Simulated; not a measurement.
# SnTe3Pt2: what a guessed cell relaxes into, part 2 of 3

Aim: relax a trial structure of SnTe3Pt2 and see where it ends.

DFT PBE, scalar-relativistic, plane waves, PAW.

### 4 Coarse relaxation, continued

The end of the coarse run is made exact in the group found at a tolerance of 0.06 Å and reduced to its primitive cell.

Contents of input.yaml:

```yaml
crystal:
  lattice:
    - [8.9349079777, 0.0, 0.0]
    - [-4.4674539888, 7.7378572891, 0.0]
    - [0.0, 0.0, 3.0235525755]
  atoms:
    - { symbol: Sn, position: [0.0, 0.0, 0.5] }
    - { symbol: Te, position: [0.5, 0.0, 0.0] }
    - { symbol: Te, position: [0.0, 0.5, 0.0] }
    - { symbol: Te, position: [0.5, 0.5, 0.0] }
    - { symbol: Pt, position: [0.3333333333, 0.6666666667, 0.0] }
    - { symbol: Pt, position: [0.6666666667, 0.3333333333, 0.0] }
basis:
  ecutwfc: 420
kpoints:
  mp_grid: { grid: [3, 3, 6] }
hamiltonian:
  xc: pbe
scf:
  occupations: { method: gaussian, width: 0.1 }
  lower_state_search: "off"
output:
  forces: true
  stress: true
  eigenvalues: true
relax:
  adjacent_minimum: "off"
  f_tol: 0.04
  max_steps: 70
  cell: { stress_tol: 0.4 }
```

Started as:

```console
$ dft run input.yaml --threads 1 --pin off --max-ram 2560MiB --backend cpu --events-out ev --progress --plain --runs-dir out
```

What it wrote:

```text
Warning: RAYON_NUM_THREADS=1 ignored (pool sized by the plan → 1); use --threads N
Engine: dft, x86_64-unknown-linux-gnu
Pseudopotentials: kind: paw
Pseudopotential: Sn, paw, valence charge 14, recommended cutoff 420 eV (normal), Sn.paw
Pseudopotential: Te, paw, valence charge 16, recommended cutoff 420 eV (normal), Te.paw
Pseudopotential: Pt, paw, valence charge 18, recommended cutoff 420 eV (normal), Pt.paw
Functional definition: PBE
  parameter kappa = 0.804
  parameter beta = 0.06672455060314922
  exchange = pbe_x(kappa = kappa, mu = beta*pi^2/3)
  correlation = pbe_c(beta = beta)
Crystal: 6 atoms, lattice volume = 209.039 Å³
Basis set: ecut = 420 eV, 4025 PW (Γ), exchange–correlation on 120×120×48 points (8 copies of the dense FFT grid, shifted against one another)
Bands: 59, of which v1, the nominal top of the filled ones, is band 49 counted from 1 (48 counted from 0)
Symmetry: 24 space group operations
Space group: P6/mmm (ITA 191), of the structure as read, at distance tolerance 5.9e-5 Å
k-points: 12 of 54
Non-local potential: Sn, projectors of the file, l = 0: 2, l = 1: 2, l = 2: 2, l = 3: 2
Non-local potential: Te, projectors of the file, l = 0: 2, l = 1: 2, l = 2: 2, l = 3: 2
Non-local potential: Pt, projectors of the file, l = 0: 3, l = 1: 2, l = 2: 2, l = 3: 1
PAW form: soft (Blöchl's): semilocal exchange-correlation on the pseudo side does not see the compensation charge
PAW one-centre angular grid: Sn, 590 points (default); XC on 64 Gauss nodes
PAW one-centre angular grid: Te, 590 points (default); XC on 64 Gauss nodes
PAW one-centre angular grid: Pt, 590 points (default); XC on 64 Gauss nodes
Initial density: superposition of atomic densities (neutral atoms: chi_scale 0, normalization atom), corrected by the library's trained network
Initial wavefunctions: pseudopotential atomic-orbital guess
Functional: x = pbe(κ = 0.804, μ = 0.2195149727645171), c = pbe(β = 0.06672455060314922)
SCF iter   1: F=—  HF=-52008.122187 eV  |F-HF|=—  |Δ(HF+E_count)|=         —  Δρ=1.20e-2  dr2=1.80e0  ethr=1.77e-3  ⟨swp⟩=7.5  Hψ=2767  notcnv=0  defer=4
preconditioner: auto → LDOS  [metal: Δε(μ)=0.055 eV  Ē_g=7.431 eV  σ=0.100 eV  W_gap=0.29  n_scr=44 (ndim 8)  ℏωp=16.6 eV  f_vac=0.151  D(μ)=6.39/eV (n_scr^D=44)  β→1.0]
SCF iter   2: F=—  HF=-52008.016082 eV  |F-HF|=—  |Δ(HF+E_count)|=   1.06e-1  Δρ=6.92e-3  dr2=2.62e-1  ethr=1.77e-3  ⟨swp⟩=2.0  Hψ=881  notcnv=0  defer=41
SCF iter   3: F=—  HF=-52008.000946 eV  |F-HF|=—  |Δ(HF+E_count)|=   1.51e-2  Δρ=1.66e-3  dr2=2.44e-2  ethr=2.68e-4  ⟨swp⟩=2.0  Hψ=828  notcnv=0  defer=41
SCF iter   4: F=—  HF=-52007.999015 eV  |F-HF|=—  |Δ(HF+E_count)|=   1.93e-3  Δρ=7.97e-4  dr2=3.56e-3  ethr=2.49e-5  ⟨swp⟩=2.0  Hψ=834  notcnv=0  defer=39
SCF iter   5: F=—  HF=-52007.999202 eV  |F-HF|=—  |Δ(HF+E_count)|=   1.88e-4  Δρ=4.40e-4  dr2=8.89e-4  ethr=3.63e-6  ⟨swp⟩=2.0  Hψ=910  notcnv=0  defer=39
SCF iter   6: F=—  HF=-52007.999141 eV  |F-HF|=—  |Δ(HF+E_count)|=   6.13e-5  Δρ=9.46e-5  dr2=3.79e-5  ethr=9.08e-7  ⟨swp⟩=2.0  Hψ=978  notcnv=0  defer=39
SCF iter   7: F=—  HF=-52007.999298 eV  |F-HF|=—  |Δ(HF+E_count)|=   1.57e-4  Δρ=2.78e-5  dr2=3.11e-6  ethr=3.86e-8  ⟨swp⟩=2.0  Hψ=985  notcnv=0  defer=39
SCF iter   8: F=—  HF=-52007.999299 eV  |F-HF|=—  |Δ(HF+E_count)|=   8.17e-7  Δρ=9.95e-6  dr2=9.76e-7  ethr=3.17e-9  ⟨swp⟩=2.0  Hψ=904  notcnv=0  defer=39
SCF iter   9: F=-52007.999299 eV  HF=-52007.999299 eV  |F-HF|=5.73e-8  |Δ(HF+E_count)|=   1.35e-8  Δρ=3.72e-6  dr2=8.74e-8  ethr=1.02e-10  ⟨swp⟩=10.9  Hψ=3233  notcnv=0
SCF 1 converged in 9 iterations: F = -52007.999299 eV  dr2 = 8.74e-8
relax step   1: F+E_penalty+E_count = -52007.99929851 eV  Δ(F+E_penalty+E_count) = +0.000e0 eV  max|allowed force component| = 1.156e-16 eV/Å  Δτ_max = 0.0000 Å  P = -1.055 GPa  Ω = 209.039 Å³  (9 SCF iters, dr2 threshold 1.00e-7 eV, accepted)
Crystal: 6 atoms, lattice volume = 202.202 Å³
Basis set: ecut = 420 eV, 3957 PW (Γ), exchange–correlation on 120×120×48 points (8 copies of the dense FFT grid, shifted against one another)
Initial density: handed on by an earlier stage of this run
Initial wavefunctions: those handed on with the density
iter 1 solved again at ethr=4.32e-4 eV; its pass at ethr=3.10e-3 eV (dr2=4.24e-1 eV) is discarded
SCF iter   1: F=—  HF=-52008.306075 eV  |F-HF|=—  |Δ(HF+E_count)|=         —  Δρ=6.14e-3  dr2=4.23e-1  ethr=4.32e-4  ⟨swp⟩=1.6  Hψ=3231  notcnv=0
preconditioner: auto → LDOS  [metal: Δε(μ)=0.039 eV  Ē_g=7.531 eV  σ=0.100 eV  W_gap=0.22  n_scr=50 (ndim 8)  ℏωp=16.9 eV  f_vac=0.157  D(μ)=4.21/eV (n_scr^D=18)  β→1.0]
SCF iter   2: F=—  HF=-52008.291872 eV  |F-HF|=—  |Δ(HF+E_count)|=   1.42e-2  Δρ=6.29e-3  dr2=6.65e-1  ethr=4.32e-4  ⟨swp⟩=2.8  Hψ=1020  notcnv=0
SCF iter   3: F=—  HF=-52008.257015 eV  |F-HF|=—  |Δ(HF+E_count)|=   3.49e-2  Δρ=1.56e-3  dr2=3.89e-2  ethr=4.32e-4  ⟨swp⟩=1.2  Hψ=825  notcnv=0  defer=10
SCF iter   4: F=—  HF=-52008.253955 eV  |F-HF|=—  |Δ(HF+E_count)|=   3.06e-3  Δρ=4.13e-4  dr2=1.99e-3  ethr=3.97e-5  ⟨swp⟩=1.3  Hψ=672  notcnv=0  defer=10
SCF iter   5: F=—  HF=-52008.253789 eV  |F-HF|=—  |Δ(HF+E_count)|=   1.66e-4  Δρ=6.08e-5  dr2=1.16e-5  ethr=2.03e-6  ⟨swp⟩=1.3  Hψ=689  notcnv=0  defer=10
SCF iter   6: F=—  HF=-52008.253955 eV  |F-HF|=—  |Δ(HF+E_count)|=   1.66e-4  Δρ=4.61e-5  dr2=2.59e-5  ethr=1.18e-8  ⟨swp⟩=2.0  Hψ=952  notcnv=0  defer=10
SCF iter   7: F=-52008.253953 eV  HF=-52008.253953 eV  |F-HF|=4.78e-7  |Δ(HF+E_count)|=   1.54e-6  Δρ=9.56e-6  dr2=5.43e-7  ethr=6.12e-10  ⟨swp⟩=10.2  Hψ=3173  notcnv=0
SCF 2 converged in 7 iterations: F = -52008.253953 eV  dr2 = 5.43e-7
relax step   2: F+E_penalty+E_count = -52008.25395265 eV  Δ(F+E_penalty+E_count) = -2.547e-1 eV  max|allowed force component| = 2.159e-17 eV/Å  Δτ_max = 0.0000 Å  P = +0.515 GPa  Ω = 202.202 Å³  energy of the carried Pulay correction = +1.094e-3 eV  (7 SCF iters, dr2 threshold 6.00e-7 eV, accepted)
Crystal: 6 atoms, lattice volume = 208.072 Å³
Basis set: ecut = 420 eV, 4041 PW (Γ), exchange–correlation on 120×120×48 points (8 copies of the dense FFT grid, shifted against one another)
iter 1 solved again at ethr=4.94e-5 eV; its pass at ethr=3.10e-3 eV (dr2=4.84e-2 eV) is discarded
SCF iter   1: F=—  HF=-52008.251230 eV  |F-HF|=—  |Δ(HF+E_count)|=         —  Δρ=2.83e-3  dr2=5.13e-2  ethr=4.94e-5  ⟨swp⟩=2.0  Hψ=3309  notcnv=0
preconditioner: auto → LDOS  [metal: Δε(μ)=0.049 eV  Ē_g=7.514 eV  σ=0.100 eV  W_gap=0.26  n_scr=50 (ndim 8)  ℏωp=16.7 eV  f_vac=0.182  D(μ)=6.48/eV (n_scr^D=50)  β→1.0]
SCF iter   2: F=—  HF=-52008.246652 eV  |F-HF|=—  |Δ(HF+E_count)|=   4.58e-3  Δρ=1.27e-3  dr2=2.84e-3  ethr=4.94e-5  ⟨swp⟩=2.0  Hψ=847  notcnv=0
SCF iter   3: F=—  HF=-52008.246065 eV  |F-HF|=—  |Δ(HF+E_count)|=   5.87e-4  Δρ=5.34e-4  dr2=1.03e-3  ethr=2.90e-6  ⟨swp⟩=2.0  Hψ=1288  notcnv=0
SCF iter   4: F=—  HF=-52008.245938 eV  |F-HF|=—  |Δ(HF+E_count)|=   1.27e-4  Δρ=2.06e-4  dr2=1.82e-4  ethr=1.05e-6  ⟨swp⟩=1.6  Hψ=722  notcnv=0
SCF iter   5: F=—  HF=-52008.246098 eV  |F-HF|=—  |Δ(HF+E_count)|=   1.61e-4  Δρ=4.66e-5  dr2=1.03e-5  ethr=1.86e-7  ⟨swp⟩=2.0  Hψ=817  notcnv=0
SCF iter   6: F=-52008.246098 eV  HF=-52008.246098 eV  |F-HF|=1.54e-7  |Δ(HF+E_count)|=   5.18e-7  Δρ=7.96e-6  dr2=2.61e-7  ethr=6.12e-10  ⟨swp⟩=5.6  Hψ=3250  notcnv=0
SCF 3 converged in 6 iterations: F = -52008.246098 eV  dr2 = 2.61e-7
relax step   3: F+E_penalty+E_count = -52008.24609770 eV  Δ(F+E_penalty+E_count) = +7.855e-3 eV  max|allowed force component| = 5.860e-17 eV/Å  Δτ_max = 0.0000 Å  P = -0.597 GPa  Ω = 208.072 Å³  energy of the carried Pulay correction = +1.267e-4 eV  (6 SCF iters, dr2 threshold 6.00e-7 eV, rejected (line search))
Crystal: 6 atoms, lattice volume = 204.936 Å³
Basis set: ecut = 420 eV, 4005 PW (Γ), exchange–correlation on 120×120×48 points (8 copies of the dense FFT grid, shifted against one another)
iter 1 solved again at ethr=1.28e-5 eV; its pass at ethr=3.10e-3 eV (dr2=1.25e-2 eV) is discarded
SCF iter   1: F=—  HF=-52008.269724 eV  |F-HF|=—  |Δ(HF+E_count)|=         —  Δρ=1.44e-3  dr2=1.27e-2  ethr=1.28e-5  ⟨swp⟩=1.8  Hψ=3340  notcnv=0
preconditioner: auto → LDOS  [metal: Δε(μ)=0.116 eV  Ē_g=7.550 eV  σ=0.100 eV  W_gap=0.50  n_scr=50 (ndim 8)  ℏωp=16.8 eV  f_vac=0.175  D(μ)=6.26/eV (n_scr^D=44)  β→1.0]
SCF iter   2: F=—  HF=-52008.268460 eV  |F-HF|=—  |Δ(HF+E_count)|=   1.26e-3  Δρ=6.39e-4  dr2=6.31e-4  ethr=1.28e-5  ⟨swp⟩=2.0  Hψ=815  notcnv=0
SCF iter   3: F=—  HF=-52008.268359 eV  |F-HF|=—  |Δ(HF+E_count)|=   1.00e-4  Δρ=3.08e-4  dr2=3.30e-4  ethr=6.44e-7  ⟨swp⟩=2.0  Hψ=1286  notcnv=0
SCF iter   4: F=—  HF=-52008.268311 eV  |F-HF|=—  |Δ(HF+E_count)|=   4.79e-5  Δρ=3.43e-5  dr2=5.71e-6  ethr=3.37e-7  ⟨swp⟩=2.0  Hψ=842  notcnv=0
SCF iter   5: F=—  HF=-52008.268466 eV  |F-HF|=—  |Δ(HF+E_count)|=   1.54e-4  Δρ=1.56e-5  dr2=1.17e-6  ethr=5.82e-9  ⟨swp⟩=2.0  Hψ=906  notcnv=0
SCF iter   6: F=—  HF=-52008.268466 eV  |F-HF|=—  |Δ(HF+E_count)|=   1.38e-7  Δρ=3.86e-6  dr2=9.38e-8  ethr=1.19e-9  ⟨swp⟩=2.0  Hψ=913  notcnv=0
SCF iter   7: F=-52008.268466 eV  HF=-52008.268466 eV  |F-HF|=8.73e-11  |Δ(HF+E_count)|=   8.93e-9  Δρ=1.18e-6  dr2=2.14e-9  ethr=3.92e-12  ⟨swp⟩=4.4  Hψ=3051  notcnv=0
SCF 4 converged in 7 iterations: F = -52008.268466 eV  dr2 = 2.14e-9
relax step   4: F+E_penalty+E_count = -52008.26846551 eV  Δ(F+E_penalty+E_count) = -1.451e-2 eV  max|allowed force component| = 2.020e-16 eV/Å  Δτ_max = 0.0000 Å  P = -0.071 GPa  Ω = 204.936 Å³  energy of the carried Pulay correction = +6.401e-4 eV  (7 SCF iters, accepted)
Basis set: ecut = 420 eV, 4005 PW (Γ), exchange–correlation on 128×128×40 points (8 copies of the dense FFT grid, shifted against one another)
Initial wavefunctions: pseudopotential atomic-orbital guess (no wavefunctions were taken with the density)
iter 1 solved again at ethr=3.11e-7 eV; its pass at ethr=3.10e-3 eV (dr2=3.05e-4 eV) is discarded
SCF iter   1: F=—  HF=-52008.266451 eV  |F-HF|=—  |Δ(HF+E_count)|=         —  Δρ=1.52e-4  dr2=2.23e-6  ethr=3.11e-7  ⟨swp⟩=4.0  Hψ=4639  notcnv=0
preconditioner: auto → LDOS  [metal: Δε(μ)=0.102 eV  Ē_g=7.561 eV  σ=0.100 eV  W_gap=0.45  n_scr=50 (ndim 8)  ℏωp=16.8 eV  f_vac=0.174  D(μ)=6.64/eV (n_scr^D=50)  β→1.0]
SCF iter   2: F=—  HF=-52008.267656 eV  |F-HF|=—  |Δ(HF+E_count)|=   1.21e-3  Δρ=1.03e-5  dr2=2.09e-7  ethr=2.28e-9  ⟨swp⟩=2.3  Hψ=1328  notcnv=0
SCF iter   3: F=—  HF=-52008.267656 eV  |F-HF|=—  |Δ(HF+E_count)|=   6.25e-8  Δρ=3.10e-6  dr2=4.68e-8  ethr=2.13e-10  ⟨swp⟩=3.3  Hψ=1328  notcnv=0
SCF iter   4: F=—  HF=-52008.267656 eV  |F-HF|=—  |Δ(HF+E_count)|=   3.14e-8  Δρ=1.09e-6  dr2=5.60e-9  ethr=4.78e-11  ⟨swp⟩=2.2  Hψ=1049  notcnv=0
SCF iter   5: F=-52008.267656 eV  HF=-52008.267656 eV  |F-HF|=3.13e-9  |Δ(HF+E_count)|=   5.89e-9  Δρ=6.28e-7  dr2=9.13e-10  ethr=3.92e-12  ⟨swp⟩=7.2  Hψ=2783  notcnv=0
SCF 5 converged in 5 iterations: F = -52008.267656 eV  dr2 = 9.13e-10
relax step   5: F+E_penalty+E_count = -52008.26765596 eV  Δ(F+E_penalty+E_count) = +8.095e-4 eV  max|allowed force component| = 2.298e-16 eV/Å  Δτ_max = 0.0000 Å  P = -0.071 GPa  Ω = 204.936 Å³  stress off target by 9.77e-2 GPa  SCF on the basis re-selected at this cell (its energy is not comparable with the rows above)  (5 SCF iters)
basis re-selected at this cell: Δ(F+E_penalty+E_count) = +8.095e-4 eV, ΔP = +0.001 GPa vs the last step (what re-selecting the basis moved, of the pressure what is left beyond the Pulay correction that the steps carried, after the strain that the cell walked since its last selection, with what the two solves' SCF thresholds leave and, on support functions, any second-order correction that the steps lacked; it is no measure of the basis error at this ecutwfc). The dense FFT grid was sized anew with the basis: this SCF ran on 64×64×20 points, the steps before it on 60×60×24, so part of this shift can come from that change (see relax.cell in the input reference). This SCF's stress stands 9.77e-2 GPa from its target on what of the cell is left free (relax.cell.stress_tol is 4.00e-1 GPa) and its largest allowed force component is 2.30e-16 eV/Å (relax.f_tol is 4.00e-2 eV/Å): within both
SCF converged after 5 iterations
Free energy (F): -52008.267656 eV
Harris-Foulkes:  -52008.267656 eV  (|F-HF|=3.13e-9)
Internal energy: -52008.234469 eV  (E = F + TS)
E sigma→0 (E₀):  -52008.251062 eV
Entropy (-TS):   -0.033187 eV (-5.531 meV/atom)
Fermi energy:    7.969793 eV
--- Per-component energies (eV) ---
  E_band       = -1744.797094
  E_kinetic    = 2003.168378
  E_local      = -13294.983847  (includes V_loc(G=0)·N_el)
  E_nonlocal   = -561.232420
  E_hartree    = 6595.880252
  E_xc         = -1275.543109
  E_vxc        = -1009.111935  (∫ρ·V_xc dr)
  E_paw        = -37032.657789  (= ΣΔE_a)
  E_vpaw       = -2074.400403  (= ΣTr[D̂ρ^β])
  E_aug_tail   = -0.000118  (compensation charges beyond the density's cutoff)
  E_ewald      = -8442.865816
  E_smearing   = -0.033187  (= −TS)
  E_closure    = -0.000000  (closes the sum)
  Σ components = -52008.267656   (vs F -52008.267656, Δ=0.00e0)
--- Forces (eV/Å), atoms counted from 1 ---
  atom   1  Sn     0.00000000    -0.00000000     0.00000000
  atom   2  Te     0.00000000     0.00000000     0.00000000
  atom   3  Te     0.00000000     0.00000000    -0.00000000
  atom   4  Te    -0.00000000    -0.00000000     0.00000000
  atom   5  Pt     0.00000000     0.00000000    -0.00000000
  atom   6  Pt    -0.00000000    -0.00000000     0.00000000
  max |Σ_I F_I| component: 9.25e-18 eV/Å
--- Stress (GPa, compression-positive) ---
       -0.057361      -0.000000       0.000000
       -0.000000      -0.057361       0.000000
        0.000000       0.000000      -0.097660
  P = ⅓ Tr σ = -0.0708 GPa (-0.708 kbar)
--- Band table (eV; the first three rows and the last of 12) ---
  k-point 0: bands = ["-89.7706", "-89.7706", "-44.1090", "-44.1090", "-44.1075", "-44.1075", "-43.8046", "-43.8045", "-29.5008", "-29.4986", "-29.4986", "-29.3491", "-29.3491", "-29.3488", "-29.2686", "-29.2686", "-29.2686", "-29.2364", "-29.2338", "-29.2338", "-29.2301", "-29.2301", "-29.2297", "-13.9884", "-13.5843", "-13.5843", "-13.5151", "-13.5151", "-5.2123", "-4.8099", "-4.8099", "-0.2375", "1.0886", "2.8977", "2.8977", "3.6965", "3.8906", "4.0694", "4.0694", "5.3038", "5.3038", "5.5814", "6.6680", "6.6680", "6.7932", "6.7932", "7.1524", "7.4262", "7.4262", "8.3889", "8.3889", "11.5238", "11.5238", "11.6156", "12.8134", "13.4672", "13.4672", "13.4965", "13.4965"]
  k-point 1: bands = ["-89.7689", "-89.7689", "-44.1052", "-44.1052", "-44.1037", "-44.1037", "-43.8478", "-43.8478", "-29.4541", "-29.4515", "-29.4515", "-29.3636", "-29.3636", "-29.3633", "-29.2830", "-29.2830", "-29.2829", "-29.2326", "-29.2304", "-29.2304", "-29.2285", "-29.2285", "-29.2284", "-13.8414", "-13.5784", "-13.5784", "-13.5689", "-13.5689", "-4.7299", "-4.3334", "-4.3334", "0.2769", "1.5667", "3.1378", "3.1378", "4.4254", "4.4254", "4.4707", "4.5593", "5.2982", "5.2982", "6.0477", "6.0590", "6.0590", "6.3303", "6.3303", "7.2906", "7.9639", "7.9639", "8.8018", "8.8018", "9.5695", "9.8402", "9.8402", "12.0690", "12.3273", "12.3273", "13.8069", "14.1052"]
  k-point 2: bands = ["-89.7655", "-89.7655", "-44.0975", "-44.0975", "-44.0961", "-44.0961", "-43.9337", "-43.9336", "-29.3925", "-29.3925", "-29.3921", "-29.3649", "-29.3614", "-29.3614", "-29.3116", "-29.3116", "-29.3115", "-29.2265", "-29.2265", "-29.2258", "-29.2199", "-29.2180", "-29.2180", "-13.6748", "-13.6748", "-13.5665", "-13.5665", "-13.5428", "-3.3742", "-2.9734", "-2.9734", "1.8687", "2.5658", "3.6772", "3.6772", "3.8306", "3.8306", "4.1583", "4.8107", "4.8107", "5.7860", "5.7860", "6.2578", "6.2578", "6.5205", "6.5392", "6.5392", "7.1464", "7.2559", "8.6996", "8.8244", "9.0591", "9.0591", "9.8922", "9.8922", "12.9560", "13.5028", "13.7380", "13.7380"]
  k-point 11: bands = ["-89.7638", "-89.7638", "-44.0937", "-44.0930", "-44.0930", "-44.0923", "-43.9763", "-43.9763", "-29.4069", "-29.4067", "-29.4067", "-29.3258", "-29.3258", "-29.3258", "-29.3237", "-29.3237", "-29.3216", "-29.2251", "-29.2248", "-29.2248", "-29.2071", "-29.2071", "-29.2066", "-13.7269", "-13.7269", "-13.5606", "-13.5606", "-13.3912", "-1.9316", "-1.9316", "-1.6789", "1.9333", "2.0225", "2.0225", "3.6689", "3.6689", "4.1494", "4.1526", "4.5979", "5.0578", "5.0578", "5.1280", "5.5313", "5.6527", "6.0130", "6.0130", "8.2123", "8.2123", "8.5057", "8.5353", "9.6856", "9.6856", "10.3234", "10.3234", "10.6886", "10.6886", "12.9426", "13.6584", "13.6584"]
--- Relaxed structure (4 steps of the walk, 3 accepted, 1 SCFs on fresh bases) ---
  F+E_penalty+E_count = -52008.26765596 eV   max|allowed force component| = 2.298e-16 eV/Å   (the final SCF, on the basis selected at the relaxed cell)
  cell:  # Å, volume = 204.9356 Å³
    - [9.09335668257895, -2.937953799077943e-11, -5.913117047712724e-18]
    - [-4.546678341264032, 7.875077892801048, 2.956558523839817e-18]
    - [-2.0009853849128824e-18, 3.2705991099921324e-35, 2.861794249062217]
  atoms:
    - { symbol: Sn, position: [7.222237291452134e-35, 5.53104581940729e-36, 0.5] }
    - { symbol: Te, position: [0.4999999999999999, -4.0389678347315804e-28, -1.925929944387236e-34] }
    - { symbol: Te, position: [1.1366788206269846e-37, 0.5, 9.62964972193618e-35] }
    - { symbol: Te, position: [0.4999999999999999, 0.5, 9.62964972193618e-35] }
    - { symbol: Pt, position: [0.3333333333333332, 0.6666666666666666, 7.412556025185734e-35] }
    - { symbol: Pt, position: [0.6666666666666665, 0.33333333333333326, -1.925929944387236e-34] }
```

Run time: 63 s. Hardware: 1 thread of Intel Xeon at 2.70GHz, shared host; peak memory 0.56 GiB.

The steps of the relaxation:

```
step  energy from step 1 (eV/cell)  largest force component (eV/Å)  pressure (GPa)  volume (Å³)
   1                        0.0000                          0.0000           -1.06       209.04
   2                       -0.2547                          0.0000            0.52       202.20
   3                       -0.2468                          0.0000           -0.60       208.07
   4                       -0.2692                          0.0000           -0.07       204.94
   5                       -0.2684                          0.0000           -0.07       204.94
```

Step 1 is the start. Step 5 repeats the geometry before it on a plane-wave basis chosen anew for that cell, so its energy need not be comparable with the rows above. Step 3 was tried and not accepted.

|  | before | after | change |
| --- | --- | --- | --- |
| a (Å) | 8.935 | 9.093 | +1.8 % |
| b (Å) | 8.935 | 9.093 | +1.8 % |
| c (Å) | 3.024 | 2.862 | -5.3 % |
| volume (Å³/atom) | 34.84 | 34.16 | -2.0 % |
| shortest distance (Å) | 2.579 | 2.625 | +1.8 % |
| space group (0.01 Å) | P6/mmm | P6/mmm | same |

Forces and stress were held to the start's 24 operations: a distortion of lower symmetry was not tested.

[end of part 2 of 3]
